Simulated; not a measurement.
# ZnGa63N64 defect cell: relaxing the atoms, part 2 of 2

The task, for ZnGa63N64 defect cell: 2 runs in a chain (relaxing the atoms).

DFT PBE, scalar-relativistic, plane waves, PAW, and further levels as typed in the inputs. The steps go on from the part before.

## 3. Relaxing the atoms: HSE06

It takes the final geometry of step 2.

input.yaml reads:

```yaml
crystal:
  lattice:
    - [12.7600000001, 0.0, 0.0]
    - [-6.38, 11.0504841523, 0.0]
    - [0.0, 0.0, 10.378]
  atoms:
    - { symbol: Zn, position: [0.0833333333, 0.1666666667, 0.0006576576] }
    - { symbol: Ga, position: [0.0833333333, 0.1666666667, 0.4996005287] }
    - { symbol: Ga, position: [0.084254751, 0.4160298077, -0.0006950417] }
    - { symbol: Ga, position: [0.0833785082, 0.4166225881, 0.5000627168] }
    - { symbol: Ga, position: [0.0833047536, 0.6666523768, 0.0001323594] }
    - { symbol: Ga, position: [0.0834662655, 0.6667331327, 0.5000328228] }
    - { symbol: Ga, position: [0.084254751, 0.9182249434, -0.0006950417] }
    - { symbol: Ga, position: [0.0833785082, 0.9167559201, 0.5000627168] }
    - { symbol: Ga, position: [0.3317750566, 0.165745249, -0.0006950417] }
    - { symbol: Ga, position: [0.3332440799, 0.1666214918, 0.5000627168] }
    - { symbol: Ga, position: [0.3317750566, 0.4160298077, -0.0006950417] }
    - { symbol: Ga, position: [0.3332440799, 0.4166225881, 0.5000627168] }
    - { symbol: Ga, position: [0.3331787655, 0.666357531, -0.0003552845] }
    - { symbol: Ga, position: [0.3332760473, 0.6665520947, 0.5001005966] }
    - { symbol: Ga, position: [0.3331787655, 0.9168212345, -0.0003552845] }
    - { symbol: Ga, position: [0.3332760473, 0.9167239527, 0.5001005966] }
    - { symbol: Ga, position: [0.5833476232, 0.1666952464, 0.0001323594] }
    - { symbol: Ga, position: [0.5832668673, 0.1665337345, 0.5000328228] }
    - { symbol: Ga, position: [0.5829168614, 0.4164584307, -4.56806e-05] }
    - { symbol: Ga, position: [0.5830729429, 0.4165364714, 0.500041085] }
    - { symbol: Ga, position: [0.5833476232, 0.6666523768, 0.0001323594] }
    - { symbol: Ga, position: [0.5832668673, 0.6667331327, 0.5000328228] }
    - { symbol: Ga, position: [0.583642469, 0.9168212345, -0.0003552845] }
    - { symbol: Ga, position: [0.5834479053, 0.9167239527, 0.5001005966] }
    - { symbol: Ga, position: [0.8339701923, 0.165745249, -0.0006950417] }
    - { symbol: Ga, position: [0.8333774119, 0.1666214918, 0.5000627168] }
    - { symbol: Ga, position: [0.8335415693, 0.4164584307, -4.56806e-05] }
    - { symbol: Ga, position: [0.8334635286, 0.4165364714, 0.500041085] }
    - { symbol: Ga, position: [0.8335415693, 0.6670831386, -4.56806e-05] }
    - { symbol: Ga, position: [0.8334635286, 0.6669270571, 0.500041085] }
    - { symbol: Ga, position: [0.8339701923, 0.9182249434, -0.0006950417] }
    - { symbol: Ga, position: [0.8333774119, 0.9167559201, 0.5000627168] }
    - { symbol: Ga, position: [0.1659712671, 0.0840287329, 0.2497414831] }
    - { symbol: Ga, position: [0.1666095597, 0.0833904403, 0.7513548228] }
    - { symbol: Ga, position: [0.1659712671, 0.3319425342, 0.2497414831] }
    - { symbol: Ga, position: [0.1666095597, 0.3332191194, 0.7513548228] }
    - { symbol: Ga, position: [0.1665114716, 0.5829404848, 0.2497261725] }
    - { symbol: Ga, position: [0.1663984646, 0.5829398761, 0.7505026978] }
    - { symbol: Ga, position: [0.1665114716, 0.8335709868, 0.2497261725] }
    - { symbol: Ga, position: [0.1663984646, 0.8334585884, 0.7505026978] }
    - { symbol: Ga, position: [0.4164290132, 0.0834885284, 0.2497261725] }
    - { symbol: Ga, position: [0.4165414116, 0.0836015354, 0.7505026978] }
    - { symbol: Ga, position: [0.4160974437, 0.3330487218, 0.2493320207] }
    - { symbol: Ga, position: [0.4163514631, 0.3331757316, 0.7503604743] }
    - { symbol: Ga, position: [0.4164290132, 0.5829404848, 0.2497261725] }
    - { symbol: Ga, position: [0.4165414116, 0.5829398761, 0.7505026978] }
    - { symbol: Ga, position: [0.4166666667, 0.8333333333, 0.2498519996] }
    - { symbol: Ga, position: [0.4166666667, 0.8333333333, 0.7502503702] }
    - { symbol: Ga, position: [0.6670595152, 0.0834885284, 0.2497261725] }
    - { symbol: Ga, position: [0.6670601239, 0.0836015354, 0.7505026978] }
    - { symbol: Ga, position: [0.6666654839, 0.3333309678, 0.2499725167] }
    - { symbol: Ga, position: [0.6666423366, 0.3332846733, 0.750112593] }
    - { symbol: Ga, position: [0.6666654839, 0.5833345161, 0.2499725167] }
    - { symbol: Ga, position: [0.6666423366, 0.5833576634, 0.750112593] }
    - { symbol: Ga, position: [0.6670595152, 0.8335709868, 0.2497261725] }
    - { symbol: Ga, position: [0.6670601239, 0.8334585884, 0.7505026978] }
    - { symbol: Ga, position: [0.9180574658, 0.0840287329, 0.2497414831] }
    - { symbol: Ga, position: [0.9167808806, 0.0833904403, 0.7513548228] }
    - { symbol: Ga, position: [0.9169512782, 0.3330487218, 0.2493320207] }
    - { symbol: Ga, position: [0.9168242684, 0.3331757316, 0.7503604743] }
    - { symbol: Ga, position: [0.9166690322, 0.5833345161, 0.2499725167] }
    - { symbol: Ga, position: [0.9167153267, 0.5833576634, 0.750112593] }
    - { symbol: Ga, position: [0.9169512782, 0.8339025563, 0.2493320207] }
    - { symbol: Ga, position: [0.9168242684, 0.8336485369, 0.7503604743] }
    - { symbol: "N", position: [0.0833333333, 0.1666666667, 0.1951799929] }
    - { symbol: "N", position: [0.0833333333, 0.1666666667, 0.6877541783] }
    - { symbol: "N", position: [0.0834390879, 0.416883578, 0.188366066] }
    - { symbol: "N", position: [0.0830031211, 0.4169012796, 0.6878425977] }
    - { symbol: "N", position: [0.08326362, 0.66663181, 0.1886779681] }
    - { symbol: "N", position: [0.08334199, 0.666670995, 0.6883357417] }
    - { symbol: "N", position: [0.0834390879, 0.91655551, 0.188366066] }
    - { symbol: "N", position: [0.0830031211, 0.9161018416, 0.6878425977] }
    - { symbol: "N", position: [0.33344449, 0.1665609121, 0.188366066] }
    - { symbol: "N", position: [0.3338981584, 0.1669968789, 0.6878425977] }
    - { symbol: "N", position: [0.33344449, 0.416883578, 0.188366066] }
    - { symbol: "N", position: [0.3338981584, 0.4169012796, 0.6878425977] }
    - { symbol: "N", position: [0.3333710545, 0.666742109, 0.1883449863] }
    - { symbol: "N", position: [0.3333065058, 0.6666130116, 0.6885120488] }
    - { symbol: "N", position: [0.3333710545, 0.9166289455, 0.1883449863] }
    - { symbol: "N", position: [0.3333065058, 0.9166934942, 0.6885120488] }
    - { symbol: "N", position: [0.58336819, 0.16673638, 0.1886779681] }
    - { symbol: "N", position: [0.583329005, 0.16665801, 0.6883357417] }
    - { symbol: "N", position: [0.5834110829, 0.4167055414, 0.1884986854] }
    - { symbol: "N", position: [0.5834266867, 0.4167133433, 0.6884175655] }
    - { symbol: "N", position: [0.58336819, 0.66663181, 0.1886779681] }
    - { symbol: "N", position: [0.583329005, 0.666670995, 0.6883357417] }
    - { symbol: "N", position: [0.583257891, 0.9166289455, 0.1883449863] }
    - { symbol: "N", position: [0.5833869884, 0.9166934942, 0.6885120488] }
    - { symbol: "N", position: [0.833116422, 0.1665609121, 0.188366066] }
    - { symbol: "N", position: [0.8330987204, 0.1669968789, 0.6878425977] }
    - { symbol: "N", position: [0.8332944586, 0.4167055414, 0.1884986854] }
    - { symbol: "N", position: [0.8332866567, 0.4167133433, 0.6884175655] }
    - { symbol: "N", position: [0.8332944586, 0.6665889171, 0.1884986854] }
    - { symbol: "N", position: [0.8332866567, 0.6665733133, 0.6884175655] }
    - { symbol: "N", position: [0.833116422, 0.91655551, 0.188366066] }
    - { symbol: "N", position: [0.8330987204, 0.9161018416, 0.6878425977] }
    - { symbol: "N", position: [0.1670709098, 0.0829290902, 0.4391585209] }
    - { symbol: "N", position: [0.1695219431, 0.0804780569, 0.9360820841] }
    - { symbol: "N", position: [0.1670709098, 0.3341418196, 0.4391585209] }
    - { symbol: "N", position: [0.1695219431, 0.3390438862, 0.9360820841] }
    - { symbol: "N", position: [0.1667546443, 0.583545434, 0.4382678181] }
    - { symbol: "N", position: [0.1664999615, 0.5840864136, 0.9386428044] }
    - { symbol: "N", position: [0.1667546443, 0.8332092102, 0.4382678181] }
    - { symbol: "N", position: [0.1664999615, 0.832413548, 0.9386428044] }
    - { symbol: "N", position: [0.4167907898, 0.0832453557, 0.4382678181] }
    - { symbol: "N", position: [0.417586452, 0.0835000385, 0.9386428044] }
    - { symbol: "N", position: [0.4167831351, 0.3333915676, 0.4379697356] }
    - { symbol: "N", position: [0.4168783646, 0.3334391823, 0.9385771644] }
    - { symbol: "N", position: [0.4167907898, 0.583545434, 0.4382678181] }
    - { symbol: "N", position: [0.417586452, 0.5840864136, 0.9386428044] }
    - { symbol: "N", position: [0.4166666667, 0.8333333333, 0.4384579682] }
    - { symbol: "N", position: [0.4166666667, 0.8333333333, 0.9385317982] }
    - { symbol: "N", position: [0.666454566, 0.0832453557, 0.4382678181] }
    - { symbol: "N", position: [0.6659135864, 0.0835000385, 0.9386428044] }
    - { symbol: "N", position: [0.6666827752, 0.3333655503, 0.4384778068] }
    - { symbol: "N", position: [0.666752324, 0.333504648, 0.9385080555] }
    - { symbol: "N", position: [0.6666827752, 0.5833172248, 0.4384778068] }
    - { symbol: "N", position: [0.666752324, 0.583247676, 0.9385080555] }
    - { symbol: "N", position: [0.666454566, 0.8332092102, 0.4382678181] }
    - { symbol: "N", position: [0.6659135864, 0.832413548, 0.9386428044] }
    - { symbol: "N", position: [0.9158581804, 0.0829290902, 0.4391585209] }
    - { symbol: "N", position: [0.9109561138, 0.0804780569, 0.9360820841] }
    - { symbol: "N", position: [0.9166084324, 0.3333915676, 0.4379697356] }
    - { symbol: "N", position: [0.9165608177, 0.3334391823, 0.9385771644] }
    - { symbol: "N", position: [0.9166344497, 0.5833172248, 0.4384778068] }
    - { symbol: "N", position: [0.916495352, 0.583247676, 0.9385080555] }
    - { symbol: "N", position: [0.9166084324, 0.8332168649, 0.4379697356] }
    - { symbol: "N", position: [0.9165608177, 0.8331216354, 0.9385771644] }
total_charge: -1
scf:
  occupations: { method: fixed }
output:
  forces: true
  stress: false
  eigenvalues: true
  efg: {}
  charged_corrections: { epsilon: 10.0 }
hamiltonian:
  xc: hse06
kpoints:
  mp_grid: { grid: [1, 1, 1] }
basis:
  ecutwfc: 450
relax:
  f_tol: 0.04
  max_steps: 40
```

Launch:

```sh
$ dft run input.yaml --threads 16 --pin off --max-ram 57344MiB --backend cpu --events-out ev --progress --plain --runs-dir out
```

The log of the run, cut to the lines that bear on the results:

```text
Warning: RAYON_NUM_THREADS=16 ignored (pool sized by the plan → 16); use --threads N
[...]
Pseudopotentials: kind: paw
Pseudopotential: Zn, paw, valence charge 12, recommended cutoff 420 eV (normal), Zn.paw
Pseudopotential: Ga, paw, valence charge 13, recommended cutoff 420 eV (normal), Ga.paw
Pseudopotential: N, paw, valence charge 5, recommended cutoff 420 eV (normal), N.paw
Functional definition: HSE06
[...]
davidson cushion auto → on  (no smearing: the cushion is to keep the highest requested band from converging to the state above it; pin scf.eigensolver.cushion to override)
Crystal: 128 atoms, lattice volume = 1463.341 Å³
Basis set: ecut = 450 eV, 31751 PW (Γ), exchange–correlation on 180×180×144 points (8 copies of the dense FFT grid, shifted against one another)
Bands: 704, of which v1, the nominal top of the filled ones, is band 576 counted from 1 (575 counted from 0)
[...]
    - { symbol: N, position: [0.6666838132902508, 0.583316186709749, 0.43852421913721334] }
    - { symbol: N, position: [0.6667518335003293, 0.5832481664996707, 0.9385513818775597] }
    - { symbol: N, position: [0.6664332325577765, 0.8331953635660367, 0.4383481584640013] }
    - { symbol: N, position: [0.6657809937375699, 0.8323294977591602, 0.9386572232875046] }
    - { symbol: N, position: [0.9158259246884445, 0.0829129623442223, 0.43940500985792846] }
    - { symbol: N, position: [0.909960985693191, 0.07998049284659565, 0.9358107413858988] }
    - { symbol: N, position: [0.9165982313040738, 0.3334017686959261, 0.4380707766544971] }
    - { symbol: N, position: [0.916549807666189, 0.33345019233381085, 0.9385770912247168] }
    - { symbol: N, position: [0.9166323734194983, 0.5833161867097489, 0.43852421913721334] }
    - { symbol: N, position: [0.9164963329993415, 0.5832481664996706, 0.9385513818775597] }
    - { symbol: N, position: [0.916598231304074, 0.833196462608148, 0.4380707766544971] }
    - { symbol: N, position: [0.9165498076661891, 0.8330996153323783, 0.9385770912247168] }
```

Run time: 18 min. Hardware: 16 threads of AMD EPYC 7R43 (Zen 3), shared host; peak memory 11 GiB.

Relaxation path:

| step | energy from step 1 (eV/cell) | largest force component (eV/Å) |
| --- | --- | --- |
| 1 | 0.0000 | 0.1936 |
| 2 | -0.0038 | 0.0936 |
| 3 | -0.0051 | 0.0100 |

Step 1 is the start.

## 4. Results

What follows sums up all 2 parts.

```
step  level  energy (eV)  gap on the mesh (eV)    time
   2    PBE  -266268.220                  1.76    79 s
   3  HSE06  -266300.212                  3.08  18 min
```

Totals of different systems or levels have different zeros; only balanced differences at one level mean anything.

What this shows: The rows set the runs side by side; convergence of the settings was not tested in this session.
